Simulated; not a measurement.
# F + BrLi (LiBrF) radical: an exchange reaction of three atoms

A grid of calculations on F + BrLi (the system F + BrLi), spin multiplicity 2, to see where the energy is lowest and how it rises around there.

Program: an electronic-structure code. Level of theory: UKS PBE0-D4/def2-SVPD. These are calculated values, not measurements.

### 1 The part F radical alone

The input, input.yaml:

```yaml
crystal:
  periodic: [false, false, false]
  atoms:
    - { symbol: F, position_ang: [0.0, 0.0, 0.0] }
magnetization:
  spin_polarized: true
  initial_magnetization: 1
basis:
  gaussian: { orbitals: def2-SVPD }
hamiltonian:
  xc: pbe0
```

Launch:

```bash
> dft run input.yaml --threads 1 --pin off --max-ram 2560MiB --backend cpu --events-out ev --progress --plain --runs-dir out
```

The program printed:

```text
Warning: RAYON_NUM_THREADS=1 ignored (pool sized by the plan → 1); use --threads N
Engine: dft, x86_64-unknown-linux-gnu
Functional definition: PBE0
  parameter a = 0.25
  parameter kappa = 0.804
  parameter beta = 0.06672455060314922
  exchange = (1 - a)*pbe_x(kappa = kappa, mu = beta*pi^2/3) + a*exact_x
  correlation = pbe_c(beta = beta)
155 factors; their error is unknown
mean field evaluation 1: about -2709.0567 eV, gradient 4.7e0 eV
mean field evaluation 2: about -2709.1150 eV, gradient 1.8e0 eV
mean field evaluation 4: about -2709.1259 eV, gradient 2.7e-2 eV
mean field evaluation 8: about -2709.1540 eV, gradient 6.4e-4 eV
mean field -2709.15401186 eV, -99.5595736054 hartree, gradient 2.7e-5 eV, S^2 0.751618; 0 other end points of the search recorded, 0 dependent functions left out
reference -2709.15403415 eV, -99.5595744244 hartree; 5, 4 occupied and 18, 19 virtual orbitals, 155 factors
Total energy: -2709.15403415 eV, -99.5595744244 hartree
```

It took 0.1 s on 1 thread of Intel Xeon 6975P-C (Granite Rapids), shared host; peak memory 0.085 GiB.

### 2 Reference: LiBr by itself

The input, input.yaml:

```yaml
crystal:
  periodic: [false, false, false]
  atoms:
    - { symbol: Br, position_ang: [0.0, 0.0, 0.0] }
    - { symbol: Li, position_ang: [2.48, 0.0, 0.0] }
basis:
  gaussian: { orbitals: def2-SVPD }
hamiltonian:
  xc: pbe0
  dispersion: d4
output:
  forces: true
relax:
  f_tol: 0.003
  max_steps: 120
```

Launch:

```bash
> dft run input.yaml --threads 1 --pin off --max-ram 2560MiB --backend cpu --events-out ev --progress --plain --runs-dir out
```

The program printed, shortened:

```text
Warning: RAYON_NUM_THREADS=1 ignored (pool sized by the plan → 1); use --threads N
[...]
[... 1 set-up line as earlier in the session ...]
[...]
600 factors; integrals over basis functions are off by at most 3.4e-4 eV
[...]
mean field -70235.71055587 eV, -2581.1147554536 hartree, gradient 8.2e-6 eV, S^2 0.000000; 0 other end points of the search recorded, 0 dependent functions left out
[...]
reference -70235.71058481 eV, -2581.1147565171 hartree; 19, 19 occupied and 34, 34 virtual orbitals, 600 factors
relax step   1: F+E_penalty+E_count = -70235.72199937 eV  Δ(F+E_penalty+E_count) = +0.000e0 eV  max|allowed force component| = 1.290e0 eV/Å  Δτ_max = 0.0000 Å  (24 SCF iters, accepted)
[...]
relax step   3: F+E_penalty+E_count = -70235.94944357 eV  Δ(F+E_penalty+E_count) = -3.781e-2 eV  max|allowed force component| = 3.980e-2 eV/Å  Δτ_max = 0.0449 Å  (24 SCF iters, accepted)
[...]
relax step   4: F+E_penalty+E_count = -70235.94954906 eV  Δ(F+E_penalty+E_count) = -1.055e-4 eV  max|allowed force component| = 5.945e-4 eV/Å  Δτ_max = 0.0027 Å  (19 SCF iters, accepted)
600 factors; integrals over basis functions are off by at most 3.9e-4 eV
mean field -70235.93822724 eV, -2581.1231222223 hartree, gradient 7.0e-5 eV, S^2 0.000000; 1 other end points of the search recorded, 0 dependent functions left out
[...]
reference -70235.93825467 eV, -2581.1231232304 hartree; 19, 19 occupied and 34, 34 virtual orbitals, 600 factors
Total energy: -70235.94957649 eV, -2581.1235392995 hartree
Atom 0 at     0.147393     0.000000     0.000000 Å, force     0.000595    -0.000000    -0.000000 eV/Å
Atom 1 at     2.332607    -0.000000    -0.000000 Å, force    -0.000595    -0.000000     0.000000 eV/Å
Dipole moment:     1.505720    -0.000000    -0.000000 e Å
```

It took 3.1 s on 1 thread of Intel Xeon 6975P-C (Granite Rapids), shared host; peak memory 0.12 GiB.

Relaxation path:

| step | energy from step 1 (eV) | largest force component (eV/Å) |
| --- | --- | --- |
| 1 | 0.0000 | 1.2896 |
| 2 | -0.1896 | 0.8471 |
| 3 | -0.2274 | 0.0398 |
| 4 | -0.2275 | 0.0006 |

The bond:

| bond | before (Å) | after (Å) | change (Å) |
| --- | --- | --- | --- |
| Br1–Li2 | 2.480 | 2.185 | -0.295 |

### 3 Plan of the scan

The axes are (1) distance F1–Br2: 17 values from 1.440 to 3.040 Å; (2) distance Br2–Li3: 17 values from 1.984 to 3.584 Å.

Nothing else is relaxed (the angle F1–Br2–Li3 is fixed at 180 degrees). Energies count from F far from the relaxed BrLi (each part in its own basis). Points are written as (first, second).

Of the runs on the grid, 3 are shown in the steps below; the others differ only in the two coordinates.

### 4 Grid point (2.197 Å, 2.248 Å)

The input, input.yaml:

```yaml
crystal:
  periodic: [false, false, false]
  atoms:
    - { symbol: F, position_ang: [-2.197, 0.0, 0.0] }
    - { symbol: Br, position_ang: [0.0, 0.0, 0.0] }
    - { symbol: Li, position_ang: [2.248, 0.0, 0.0] }
magnetization:
  spin_polarized: true
  initial_magnetization: 1
basis:
  gaussian: { orbitals: def2-SVPD }
hamiltonian:
  xc: pbe0
  dispersion: d4
output:
  forces: true
```

Launch:

```bash
> dft run input.yaml --threads 1 --pin off --max-ram 2560MiB --backend cpu --events-out ev --progress --plain --runs-dir out
```

The program printed, shortened:

```text
Warning: RAYON_NUM_THREADS=1 ignored (pool sized by the plan → 1); use --threads N
[...]
[... 1 set-up line as earlier in the session ...]
[...]
781 factors; integrals over basis functions are off by at most 5.4e-4 eV
[...]
mean field -72945.68923030 eV, -2680.7046348497 hartree, gradient 3.5e-5 eV, S^2 0.755059; 1 other end points of the search recorded, 0 dependent functions left out
[...]
reference -72945.68926309 eV, -2680.7046360544 hartree; 24, 23 occupied and 52, 53 virtual orbitals, 781 factors
Total energy: -72945.71506912 eV, -2680.7055844087 hartree
Atom 0 at    -2.197000     0.000000     0.000000 Å, force    -0.213463    -0.000000     0.000000 eV/Å
Atom 1 at     0.000000     0.000000     0.000000 Å, force     0.365097     0.000000    -0.000000 eV/Å
Atom 2 at     2.248000     0.000000     0.000000 Å, force    -0.151634    -0.000000     0.000000 eV/Å
Dipole moment:     2.200205     0.000000    -0.000000 e Å
```

It took 2.2 s on 1 thread of Intel Xeon 6975P-C (Granite Rapids), shared host; peak memory 0.21 GiB.

Energy on the map's scale: −59 kJ/mol.

### 5 Grid point (1.793 Å, 2.337 Å)

The input, input.yaml:

```yaml
crystal:
  periodic: [false, false, false]
  atoms:
    - { symbol: F, position_ang: [-1.793, 0.0, 0.0] }
    - { symbol: Br, position_ang: [0.0, 0.0, 0.0] }
    - { symbol: Li, position_ang: [2.337, 0.0, 0.0] }
magnetization:
  spin_polarized: true
  initial_magnetization: 1
basis:
  gaussian: { orbitals: def2-SVPD }
hamiltonian:
  xc: pbe0
  dispersion: d4
output:
  forces: true
```

Launch:

```bash
> dft run input.yaml --threads 1 --pin off --max-ram 2560MiB --backend cpu --events-out ev --progress --plain --runs-dir out
```

The program printed, shortened:

```text
Warning: RAYON_NUM_THREADS=1 ignored (pool sized by the plan → 1); use --threads N
[...]
[... 1 set-up line as earlier in the session ...]
[...]
781 factors; integrals over basis functions are off by at most 8.2e-4 eV
[...]
mean field -72944.80106887 eV, -2680.6719955191 hartree, gradient 5.8e-5 eV, S^2 0.753886; 0 other end points of the search recorded, 0 dependent functions left out
[...]
reference -72944.80110648 eV, -2680.6719969012 hartree; 24, 23 occupied and 52, 53 virtual orbitals, 781 factors
Total energy: -72944.82750678 eV, -2680.6729670942 hartree
Atom 0 at    -1.793000     0.000000     0.000000 Å, force    -5.380194    -0.000000     0.000000 eV/Å
Atom 1 at     0.000000     0.000000     0.000000 Å, force     5.541705     0.000000    -0.000000 eV/Å
Atom 2 at     2.337000     0.000000     0.000000 Å, force    -0.161511    -0.000000     0.000000 eV/Å
Dipole moment:     1.983942    -0.000000     0.000000 e Å
```

Run time: 1.9 s. Hardware: 1 thread of Intel Xeon 6975P-C (Granite Rapids), shared host; peak memory 0.2 GiB.

Energy on the map's scale: 27 kJ/mol.

### 6 Grid point (2.197 Å, 2.634 Å)

The input, input.yaml:

```yaml
crystal:
  periodic: [false, false, false]
  atoms:
    - { symbol: F, position_ang: [-2.197, 0.0, 0.0] }
    - { symbol: Br, position_ang: [0.0, 0.0, 0.0] }
    - { symbol: Li, position_ang: [2.634, 0.0, 0.0] }
magnetization:
  spin_polarized: true
  initial_magnetization: 1
basis:
  gaussian: { orbitals: def2-SVPD }
hamiltonian:
  xc: pbe0
  dispersion: d4
output:
  forces: true
```

Launch:

```bash
> dft run input.yaml --threads 1 --pin off --max-ram 2560MiB --backend cpu --events-out ev --progress --plain --runs-dir out
```

The program printed, shortened:

```text
Warning: RAYON_NUM_THREADS=1 ignored (pool sized by the plan → 1); use --threads N
[...]
[... 1 set-up line as earlier in the session ...]
[...]
781 factors; integrals over basis functions are off by at most 5.5e-4 eV
[...]
mean field -72945.37689953 eV, -2680.6931569052 hartree, gradient 2.5e-5 eV, S^2 0.756151; 1 other end points of the search recorded, 0 dependent functions left out
[...]
reference -72945.37693405 eV, -2680.6931581741 hartree; 24, 23 occupied and 52, 53 virtual orbitals, 781 factors
Total energy: -72945.40298461 eV, -2680.6941155143 hartree
Atom 0 at    -2.197000     0.000000     0.000000 Å, force    -0.057869     0.000000     0.000000 eV/Å
Atom 1 at     0.000000     0.000000     0.000000 Å, force     1.239193    -0.000000    -0.000000 eV/Å
Atom 2 at     2.634000     0.000000     0.000000 Å, force    -1.181324     0.000000    -0.000000 eV/Å
Dipole moment:     2.612559    -0.000000    -0.000000 e Å
```

It took 2 s on 1 thread of Intel Xeon 6975P-C (Granite Rapids), shared host; peak memory 0.2 GiB.

That is −29 kJ/mol from the zero.

### 7 Energy over the grid

289 points were computed. Energies in kJ/mol, from F far from the relaxed BrLi (each part in its own basis); the table lists every other line.

| distance Br2–Li3 (Å) ↓, distance F1–Br2 (Å) → | 1.440 | 1.547 | 1.704 | 1.887 | 2.090 | 2.308 | 2.541 | 2.785 | 3.040 |
| --- | --- | --- | --- | --- | --- | --- | --- | --- | --- |
| 3.584 | 435 | 256 | 135 | 88 | 76 | 82 | 98 | 116 | 132 |
| 3.329 | 433 | 251 | 124 | 68 | 51 | 55 | 70 | 87 | 103 |
| 3.085 | 433 | 248 | 113 | 48 | 25 | 27 | 41 | 58 | 72 |
| 2.852 | 436 | 246 | 102 | 27 | −1 | −1 | 12 | 28 | 42 |
| 2.634 | 440 | 245 | 91 | 7 | −25 | −27 | −16 | −1 | 12 |
| 2.431 | 449 | 249 | 84 | −8 | −45 | −49 | −38 | −24 | −12 |
| 2.248 | 465 | 260 | 85 | −14 | −54 | −59 | −49 | −36 | −24 |
| 2.091 | 492 | 283 | 99 | −5 | −47 | −54 | −45 | −32 | −20 |
| 1.984 | 522 | 309 | 121 | 13 | −30 | −37 | −29 | −16 | −5 |

The dipole moment (D) at each point:

| distance Br2–Li3 (Å) ↓, distance F1–Br2 (Å) → | 1.440 | 1.547 | 1.704 | 1.887 | 2.090 | 2.308 | 2.541 | 2.785 | 3.040 |
| --- | --- | --- | --- | --- | --- | --- | --- | --- | --- |
| 3.584 | 1.6 | 3.6 | 7.5 | 12.3 | 16.2 | 17.8 | 18.2 | 18.1 | 17.9 |
| 3.329 | 1.8 | 4.0 | 7.9 | 12.4 | 15.4 | 16.5 | 16.7 | 16.5 | 16.2 |
| 3.085 | 1.9 | 4.3 | 8.3 | 12.3 | 14.4 | 15.1 | 15.2 | 14.9 | 14.6 |
| 2.852 | 2.0 | 4.6 | 8.6 | 11.8 | 13.4 | 13.8 | 13.8 | 13.5 | 13.1 |
| 2.634 | 2.0 | 4.8 | 8.7 | 11.2 | 12.3 | 12.6 | 12.5 | 12.1 | 11.7 |
| 2.431 | 2.0 | 5.0 | 8.6 | 10.6 | 11.4 | 11.5 | 11.3 | 11.0 | 10.5 |
| 2.248 | 1.9 | 5.2 | 8.4 | 9.9 | 10.5 | 10.6 | 10.3 | 9.9 | 9.5 |
| 2.091 | 1.8 | 5.3 | 8.1 | 9.2 | 9.7 | 9.8 | 9.5 | 9.2 | 8.7 |
| 1.984 | 1.7 | 5.4 | 7.8 | 8.8 | 9.3 | 9.3 | 9.1 | 8.7 | 8.2 |

On the same grid, largest force on an atom (eV/Å):

```csv
"distance Br2–Li3 (Å) ↓, distance F1–Br2 (Å) →",1.440,1.547,1.704,1.887,2.090,2.308,2.541,2.785,3.040
3.584,23.3,12.6,5.1,2.0,1.0,1.1,1.1,1.1,1.1
3.329,23.5,13.0,5.6,2.6,1.3,1.2,1.2,1.2,1.3
3.085,23.7,13.3,6.1,3.0,1.5,1.2,1.2,1.3,1.3
2.852,24.0,13.8,6.9,3.5,1.7,1.3,1.3,1.4,1.4
2.634,24.4,14.3,7.5,3.9,1.8,1.2,1.3,1.3,1.4
2.431,24.8,14.9,7.9,3.9,1.6,0.9,0.9,1.0,1.0
2.248,25.1,15.6,8.2,3.5,1.0,0.2,0.6,0.5,0.4
2.091,25.4,16.2,8.7,3.7,1.0,1.2,1.5,1.4,1.3
1.984,25.5,16.6,8.9,3.8,2.3,2.4,2.8,2.8,2.6
```

### 8 What came out

| quantity | value |
| --- | --- |
| lowest point | (2.197 Å, 2.248 Å), −59 kJ/mol |
| highest computed point | (1.440 Å, 1.984 Å), 581 kJ/mol above the lowest |
| dipole moment (D) | 1.6 at (1.440 Å, 3.584 Å) to 18.2 at (2.541 Å, 3.584 Å); 10.6 at the lowest point |
| largest force on an atom (eV/Å) | 0.2 at (2.308 Å, 2.248 Å) to 25.5 at (1.440 Å, 1.984 Å); 0.4 at the lowest point |
| time for the whole task | 20 min on 1 thread, shared host |

What this shows: The lowest computed point is at (2.197 Å, 2.248 Å), −59 kJ/mol from F far from the relaxed BrLi (each part in its own basis). It is the only kind of minimum in the scanned range. The highest computed point, (1.440 Å, 1.984 Å), lies 581 kJ/mol above the lowest. Round the minimum the two coordinates are nearly uncoupled.
